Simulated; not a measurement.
**ScAs: stress in a strained cell**

Aim: deform ScAs (equal xy, yz and zx engineering shear strains of -2 %) and compute stress, forces and field gradients with LAPW, PAW and all-electron datasets made for the crystal.

Program: an electronic-structure code. Level of theory: DFT PBE, scalar-relativistic. These are calculated values, not measurements.

1 further run of the same task is left out (set aside as unsound or not needed).

## 1. The starting structure

Symmetry: Fm-3m, No. 225, cubic system. Conventional cell: a = 5.484 Å, b = 5.484 Å, c = 5.484 Å, α = 90.00°, β = 90.00°, γ = 90.00°. Around Sc (site symmetry m-3m) lie 6 As at 2.74 Å. Around As (site symmetry m-3m) lie 6 Sc at 2.74 Å.

As a file:

```xyz
2
Lattice="0.0000 2.7421 2.7421 2.7421 0.0000 2.7421 2.7421 2.7421 0.0000" Properties=species:S:1:pos:R:3 pbc="T T T"
Sc    0.0000    0.0000    0.0000
As    2.7421    2.7421    2.7421
```

Atoms are numbered in the order of the input: Sc1, As2.

## 2. After the deformation

Space group Fm-3m before, R-3m after.

## 3. Full-potential LAPW

input.yaml reads:

```yaml
crystal:
  lattice:
    - [-0.0548410777, 2.7146333447, 2.7146333447]
    - [2.7146333447, -0.0548410777, 2.7146333447]
    - [2.7146333447, 2.7146333447, -0.0548410777]
  atoms:
    - { symbol: Sc, position: [0.0, 0.0, 0.0] }
    - { symbol: As, position: [0.5, 0.5, 0.5] }
kpoints:
  mp_grid: { grid: [13, 13, 13] }
scf:
  occupations: { method: fermi_dirac, width: 0.03 }
hamiltonian:
  xc: pbe
  pseudopotentials: { kind: all_electron, lapw: { basis_error: 0.001 } }
output:
  forces: true
  stress: true
  eigenvalues: true
```

Command:

```bash
> dft run input.yaml --threads 1 --pin off --max-ram 2048MiB --backend cpu --events-out ev --progress --plain --runs-dir out
```

What it wrote:

```text
LAPW: plane waves up to 7.801 Å⁻¹, error target 1.0e-3 eV per atom; small_component_spin mean_spin; Sc in spheres of 1.380 Å, 11 of its electrons in bands, Dirac shells []; As in spheres of 1.362 Å, 23 of its electrons in bands, Dirac shells []
Engine: dft
Pseudopotentials: kind: all_electron
Pseudopotential: Sc, LAPW, valence charge 11, Koelling and Harmon's equation, gaussian nucleus
Pseudopotential: As, LAPW, valence charge 23, Koelling and Harmon's equation, gaussian nucleus
Functional definition: PBE
  parameter kappa = 0.804
  parameter beta = 0.06672455060314922
  exchange = pbe_x(kappa = kappa, mu = beta*pi^2/3)
  correlation = pbe_c(beta = beta)
Crystal: 2 atoms, lattice volume = 41.222 Å³
Basis set: ecut = 231.88835218322475 eV, 331 PW (Γ), exchange–correlation at level 2
Bands: 21, of which v1, the nominal top of the filled ones, is band 17 counted from 1 (16 counted from 0)
Symmetry: 12 space group operations
Space group: R-3m (ITA 166), of the structure as read, at distance tolerance 3.5e-5 Å
k-points: 231 of 2197
Non-local potential: Sc, projectors of the file, none
Non-local potential: As, projectors of the file, none
Initial density: superposition of atomic densities (chi_scale 0.1, normalization cell, long waves kept (reshape's long-wave potential 0.00 eV rms))
Initial wavefunctions: plane waves of lowest kinetic energy (no species holds an atomic orbital)
Functional: x = pbe(κ = 0.804, μ = 0.2195149727645171), c = pbe(β = 0.06672455060314922)
iter 1 solved again at ethr=2.46e-3 eV; its pass at ethr=1.00e-1 eV (dr2=8.35e-1 eV) is discarded
SCF iter   1: F=—  HF=-82322.485756 eV  |F-HF|=—  |Δ(HF+E_count)|=         —  Δρ=3.31e-2  dr2=8.36e-1  ethr=2.46e-3  ⟨swp⟩=2.0  Hψ=31930  notcnv=0
preconditioner: auto → Kerker (q_TF=auto, 2.642 Å⁻¹)  [metal: Δε(μ)=0.049 eV  Ē_g=7.486 eV  σ=0.030 eV  W_gap=0.37  n_scr=14 (ndim 8)  ℏωp=16.4 eV  f_vac=0.000  D(μ)=0.23/eV (n_scr^D=0)]
SCF iter   2: F=—  HF=-82322.229973 eV  |F-HF|=—  |Δ(HF+E_count)|=   2.56e-1  Δρ=1.38e-2  dr2=1.29e-1  ethr=2.46e-3  ⟨swp⟩=2.7  Hψ=16155  notcnv=0
SCF iter   3: F=—  HF=-82322.238082 eV  |F-HF|=—  |Δ(HF+E_count)|=   8.11e-3  Δρ=1.18e-2  dr2=1.09e-1  ethr=3.81e-4  ⟨swp⟩=2.0  Hψ=15510  notcnv=0
iter 4 solved again at ethr=5.34e-6 eV; its pass at ethr=3.21e-4 eV (dr2=1.81e-3 eV) is discarded
SCF iter   4: F=—  HF=-82322.240101 eV  |F-HF|=—  |Δ(HF+E_count)|=         —  Δρ=2.40e-3  dr2=1.81e-3  ethr=5.34e-6  ⟨swp⟩=2.0  Hψ=25198  notcnv=0
the basis was enlarged: its passes take 85.2 KiB over the memory plan, 1 of 1 planned eigensolver slots
SCF iter   5: F=—  HF=-82322.237524 eV  |F-HF|=—  |Δ(HF+E_count)|=   2.58e-3  Δρ=9.30e-4  dr2=3.73e-4  ethr=5.33e-6  ⟨swp⟩=3.0  Hψ=15781  notcnv=0
SCF iter   6: F=—  HF=-82322.236484 eV  |F-HF|=—  |Δ(HF+E_count)|=   1.04e-3  Δρ=5.11e-4  dr2=1.78e-4  ethr=1.10e-6  ⟨swp⟩=2.9  Hψ=15022  notcnv=0
SCF iter   7: F=—  HF=-82322.236469 eV  |F-HF|=—  |Δ(HF+E_count)|=   1.50e-5  Δρ=1.67e-4  dr2=1.49e-5  ethr=5.23e-7  ⟨swp⟩=2.3  Hψ=14652  notcnv=0
SCF iter   8: F=—  HF=-82322.236462 eV  |F-HF|=—  |Δ(HF+E_count)|=   7.88e-6  Δρ=5.82e-5  dr2=1.74e-6  ethr=4.38e-8  ⟨swp⟩=2.0  Hψ=14545  notcnv=0
SCF iter   9: F=—  HF=-82322.236461 eV  |F-HF|=—  |Δ(HF+E_count)|=   8.42e-7  Δρ=1.20e-5  dr2=1.02e-7  ethr=5.12e-9  ⟨swp⟩=2.0  Hψ=14564  notcnv=0
SCF iter  10: F=-82322.236461 eV  HF=-82322.236461 eV  |F-HF|=7.86e-10  |Δ(HF+E_count)|=   4.63e-8  Δρ=1.94e-6  dr2=2.75e-9  ethr=2.99e-10  ⟨swp⟩=2.0  Hψ=14562  notcnv=0
SCF 1 converged in 10 iterations: F = -82322.236461 eV  dr2 = 2.75e-9
SCF converged after 10 iterations
Free energy (F): -82322.236461 eV
Harris-Foulkes:  -82322.236461 eV  (|F-HF|=7.86e-10)
Internal energy: -82322.235482 eV  (E = F + TS)
E sigma→0 (E₀):  -82322.235971 eV
Entropy (-TS):   -0.000978 eV (-0.489 meV/atom)
Fermi energy:    11.443569 eV
--- Per-component energies (eV) ---
  E_band       = -1393.631004
  E_kinetic    = 83875.604809
  E_xc         = -3347.399876
  E_electrostatic = -162850.440415  (all electrons and nuclei)
  E_smearing   = -0.000978  (= −TS)
  E_closure    = 0.000000  (closes the sum)
  E_atoms      = -82310.252707  (free atoms, spherical and without spin; not in F)
  Σ components = -82322.236461   (vs F -82322.236461, Δ=0.00e0)
  Basis errors (estimates in eV, not in F): energy 2.8e-4 per atom: plane waves 2.3e-4 (1.3e-4 summed), levels above the bands 1.2e-24, relativity 2.1e-8, radial functions 4.6e-5, core shells 5.6e-7; eigenvalues (radial functions only) 1.4e-6; not estimated: angular momenta, meshes, grids; target (lapw.basis_error) 1.0e-3; muffin-tin radii Sc 1.380 Å, As 1.362 Å
--- Forces (eV/Å), atoms counted from 1 ---
  atom   1  Sc    -0.00000000     0.00000000    -0.00000000
  atom   2  As     0.00000000     0.00000000     0.00000000
  max |Σ_I F_I| component: 6.57e-32 eV/Å
--- Stress (GPa, compression-positive) ---
       -0.014898       0.809889       0.809889
        0.809889      -0.014898       0.809889
        0.809889       0.809889      -0.014898
  P = ⅓ Tr σ = -0.0149 GPa (-0.149 kbar)
--- Band table (eV; the first three rows and the last of 231) ---
  k-point 0: bands = ["-172.7411", "-116.1145", "-116.1123", "-116.1123", "-38.1479", "-23.1725", "-23.1725", "-23.1574", "-23.1563", "-23.1563", "-16.7428", "-16.7428", "-16.7421", "-0.1354", "12.2776", "12.2776", "12.3926", "12.3926", "12.5385", "12.5856", "12.8772"]
  k-point 1: bands = ["-172.7411", "-116.1145", "-116.1123", "-116.1123", "-38.1475", "-23.1727", "-23.1727", "-23.1573", "-23.1563", "-23.1562", "-16.7478", "-16.7428", "-16.7424", "-0.0667", "11.4205", "11.6652", "11.8510", "12.5447", "12.6549", "12.8921", "13.4764"]
  k-point 2: bands = ["-172.7411", "-116.1145", "-116.1123", "-116.1123", "-38.1464", "-23.1731", "-23.1730", "-23.1571", "-23.1561", "-23.1560", "-16.7620", "-16.7430", "-16.7429", "0.1330", "10.2583", "10.9845", "11.1639", "12.7258", "12.8352", "13.1264", "14.3775"]
  k-point 230: bands = ["-172.7411", "-116.1145", "-116.1123", "-116.1123", "-38.1399", "-23.1751", "-23.1748", "-23.1571", "-23.1546", "-23.1545", "-16.8352", "-16.7507", "-16.7478", "1.5867", "6.7882", "9.3281", "9.4232", "13.8947", "13.9608", "14.3694", "15.5880"]
```

Wall time 36 s (1 thread of Arm Neoverse V2, shared host).

In short: pressure -0.01 GPa; no gap.

## 4. Frozen-core PAW

Edit input.yaml of step 3 so:

```diff
@@ -14,3 +14,3 @@
   xc: pbe
-  pseudopotentials: { kind: all_electron, lapw: { basis_error: 0.001 } }
+  pseudopotentials: { kind: paw }
 output:
@@ -19 +19,6 @@
   eigenvalues: true
+  efg: { contact_densities: true }
+  write_density: true
+  write_potential: true
+  elf: true
+  volumetric_format: npy
```

Command:

```bash
> dft run input.yaml --threads 1 --pin off --max-ram 2048MiB --backend cpu --events-out ev --progress --plain --runs-dir out
```

What it wrote:

```text
[... 1 set-up line as earlier in the session ...]
Pseudopotentials: kind: paw
Pseudopotential: Sc, paw, valence charge 11, recommended cutoff 420 eV (normal)
Pseudopotential: As, paw, valence charge 15, recommended cutoff 420 eV (normal)
[... 5 set-up lines as earlier in the session ...]
Crystal: 2 atoms, lattice volume = 41.222 Å³
Basis set: ecut = 420 eV, 833 PW (Γ), exchange–correlation on 54×54×54 points (8 copies of the dense FFT grid, shifted against one another)
Bands: 17, of which v1, the nominal top of the filled ones, is band 13 counted from 1 (12 counted from 0)
[... 2 set-up lines as earlier in the session ...]
k-points: 231 of 2197
Non-local potential: Sc, projectors of the file, l = 0: 3, l = 1: 2, l = 2: 3, l = 3: 1
Non-local potential: As, projectors of the file, l = 0: 2, l = 1: 2, l = 2: 3, l = 3: 1
PAW form: soft (Blöchl's): semilocal exchange-correlation on the pseudo side does not see the compensation charge
PAW one-centre angular grid: Sc, 590 points (default); XC on 64 Gauss nodes
PAW one-centre angular grid: As, 590 points (default); XC on 64 Gauss nodes
Initial density: superposition of atomic densities (neutral atoms: chi_scale 0, normalization atom), corrected by the library's trained network
Initial wavefunctions: pseudopotential atomic-orbital guess
[... 1 set-up line as earlier in the session ...]
SCF iter   1: F=—  HF=-6994.702239 eV  |F-HF|=—  |Δ(HF+E_count)|=         —  Δρ=6.49e-4  dr2=1.29e-4  ethr=1.77e-3  ⟨swp⟩=5.0  Hψ=16481  notcnv=0
preconditioner: auto → Kerker (q_TF=auto, 2.527 Å⁻¹)  [metal: Δε(μ)=0.026 eV  Ē_g=6.772 eV  σ=0.030 eV  W_gap=0.21  n_scr=14 (ndim 8)  ℏωp=16.4 eV  f_vac=0.000  D(μ)=0.34/eV (n_scr^D=0)]
SCF iter   2: F=—  HF=-6994.701855 eV  |F-HF|=—  |Δ(HF+E_count)|=   3.84e-4  Δρ=3.91e-4  dr2=3.48e-5  ethr=4.95e-7  ⟨swp⟩=2.0  Hψ=7407  notcnv=0
SCF iter   3: F=—  HF=-6994.701886 eV  |F-HF|=—  |Δ(HF+E_count)|=   3.18e-5  Δρ=1.22e-4  dr2=7.43e-6  ethr=1.34e-7  ⟨swp⟩=2.0  Hψ=6695  notcnv=0
SCF iter   4: F=—  HF=-6994.701885 eV  |F-HF|=—  |Δ(HF+E_count)|=   1.20e-6  Δρ=3.69e-5  dr2=5.61e-7  ethr=2.86e-8  ⟨swp⟩=2.0  Hψ=6697  notcnv=0
iter 5 did not close the SCF: its close was put off for the readings that it lacked (scf_convergence_deferred on its scf_iter line)
SCF iter   5: F=-6994.701885 eV  HF=-6994.701885 eV  |F-HF|=2.50e-8  |Δ(HF+E_count)|=   1.58e-7  Δρ=1.23e-5  dr2=6.69e-8  ethr=2.16e-9  ⟨swp⟩=2.0  Hψ=4847  notcnv=0
SCF iter   6: F=-6994.701885 eV  HF=-6994.701885 eV  |F-HF|=2.68e-9  |Δ(HF+E_count)|=   3.08e-8  Δρ=3.20e-6  dr2=3.48e-9  ethr=2.57e-10  ⟨swp⟩=4.8  Hψ=19397  notcnv=0
SCF 1 converged in 6 iterations: F = -6994.701885 eV  dr2 = 3.48e-9
SCF converged after 6 iterations
Free energy (F): -6994.701885 eV
Harris-Foulkes:  -6994.701885 eV  (|F-HF|=2.68e-9)
Internal energy: -6994.700908 eV  (E = F + TS)
E sigma→0 (E₀):  -6994.701397 eV
Entropy (-TS):   -0.000978 eV (-0.489 meV/atom)
Fermi energy:    10.919463 eV
--- Per-component energies (eV) ---
  E_band       = -365.005228
  E_kinetic    = 366.342746
  E_local      = -2434.044289  (includes V_loc(G=0)·N_el)
  E_nonlocal   = -589.260227
  E_hartree    = 1193.241657
  E_xc         = -185.442480
  E_vxc        = -210.988697  (∫ρ·V_xc dr)
  E_paw        = -2790.343313  (= ΣΔE_a)
  E_vpaw       = 116.461912  (= ΣTr[D̂ρ^β])
  E_aug_tail   = 0.000018  (compensation charges beyond the density's cutoff)
  E_ewald      = -2555.195020
  E_smearing   = -0.000978  (= −TS)
  E_closure    = -0.000000  (closes the sum)
  Σ components = -6994.701885   (vs F -6994.701885, Δ=0.00e0)
--- Forces (eV/Å), atoms counted from 1 ---
  atom   1  Sc    -0.00000000     0.00000000     0.00000000
  atom   2  As     0.00000000     0.00000000     0.00000000
  max |Σ_I F_I| component: 4.60e-31 eV/Å
--- Stress (GPa, compression-positive) ---
       -0.016911       0.810122       0.810122
        0.810122      -0.016911       0.810122
        0.810122       0.810122      -0.016911
  P = ⅓ Tr σ = -0.0169 GPa (-0.169 kbar)
--- PAW observables at the nuclei: V_zz in 10²¹ V/m², potentials from the cell's mean, atoms counted from 1 ---
  atom   1  Sc V_zz =    +0.089197   η = 0.0000   by run symmetry: allowed
            electrostatic potential = -2369.901574 V   contact ρ = 48555.173488 e/Å³
  atom   2  As V_zz =    +0.065909   η = 0.0000   by run symmetry: allowed
            electrostatic potential = -4517.207452 V   contact ρ = 235490.013894 e/Å³
--- Band table (eV; the first three rows and the last of 231) ---
  k-point 0: bands = ["-38.6707", "-23.6873", "-23.6873", "-23.6721", "-23.6710", "-23.6710", "-17.2667", "-17.2667", "-17.2660", "-0.6608", "11.7536", "11.7536", "11.8684", "11.8684", "12.0146", "12.0615", "12.3529"]
  k-point 1: bands = ["-38.6703", "-23.6875", "-23.6875", "-23.6720", "-23.6710", "-23.6710", "-17.2718", "-17.2667", "-17.2662", "-0.5921", "10.8963", "11.1410", "11.3268", "12.0205", "12.1307", "12.3680", "12.9524"]
  k-point 2: bands = ["-38.6693", "-23.6879", "-23.6878", "-23.6718", "-23.6709", "-23.6707", "-17.2860", "-17.2668", "-17.2668", "-0.3923", "9.7339", "10.4601", "10.6396", "12.2016", "12.3110", "12.6022", "13.8536"]
  k-point 230: bands = ["-38.6626", "-23.6899", "-23.6896", "-23.6718", "-23.6693", "-23.6693", "-17.3592", "-17.2746", "-17.2716", "1.0623", "6.2632", "8.8032", "8.8983", "13.3701", "13.4363", "13.8449", "15.0637"]
```

It took 9.8 s on 1 thread of Arm Neoverse V2, shared host.

Result: pressure -0.02 GPa; no gap; Vzz Sc1 0.09 (η = 0.00), As2 0.07 (η = 0.00) (10²¹ V/m²).

The fields are shown in the conventional cell of this run's space group, carried over from its grid by interpolation.

Density in a lattice plane of the grid's cell (edges 3.92 and 9.31 Å, at 0.000 of the third edge), which holds Sc and As.

Ten even steps from '0' (0.05 e/Å³) to '9' (33.88 e/Å³):
```
1000000000
0000000000
0000000000
0000000000
0000000000
0000000000
0000000000
0000000000
2000000000
9300000003
2000000000
0000000000
0000000000
0000000000
0000000000
0000000000
0000000000
0000000000
1000000000
2100000001
```
Columns run along the first of these edges and rows up along the second, over one cell in 10 and 20 even steps from the bottom left corner. Atoms in the plane (fractional): Sc at (0.00, 0.00), As at (0.00, 0.50).

ELF in the same plane.

Values, 12 rows by 6 columns:
```
0.59 0.19 0.41 0.64 0.41 0.19
0.06 0.28 0.68 0.71 0.68 0.28
0.09 0.18 0.42 0.47 0.42 0.18
0.47 0.30 0.07 0.07 0.07 0.30
0.63 0.70 0.42 0.06 0.42 0.70
0.29 0.53 0.67 0.22 0.67 0.53
0.63 0.70 0.42 0.06 0.42 0.70
0.47 0.30 0.07 0.07 0.07 0.30
0.09 0.18 0.42 0.47 0.42 0.18
0.06 0.28 0.68 0.71 0.68 0.28
0.59 0.19 0.41 0.64 0.41 0.19
0.00 0.70 0.07 0.23 0.07 0.70
```
Columns run along the first of these edges and rows up along the second, over one cell in 6 and 12 even steps from the bottom left corner. Atoms in the plane (fractional): Sc at (0.00, 0.00), As at (0.00, 0.50).

Both are smooth fields of the valence electrons: close to the nuclei they are not physical.

Maxima of ELF outside the ion cores: 0.72 on the As–Sc line, 1.1 Å from As; 0.72 in the shell around As, 1.1 Å from As; 0.71 beside As, off the lines to its neighbours, 1.1 Å from As.

(Continued in part 2 of 2.)
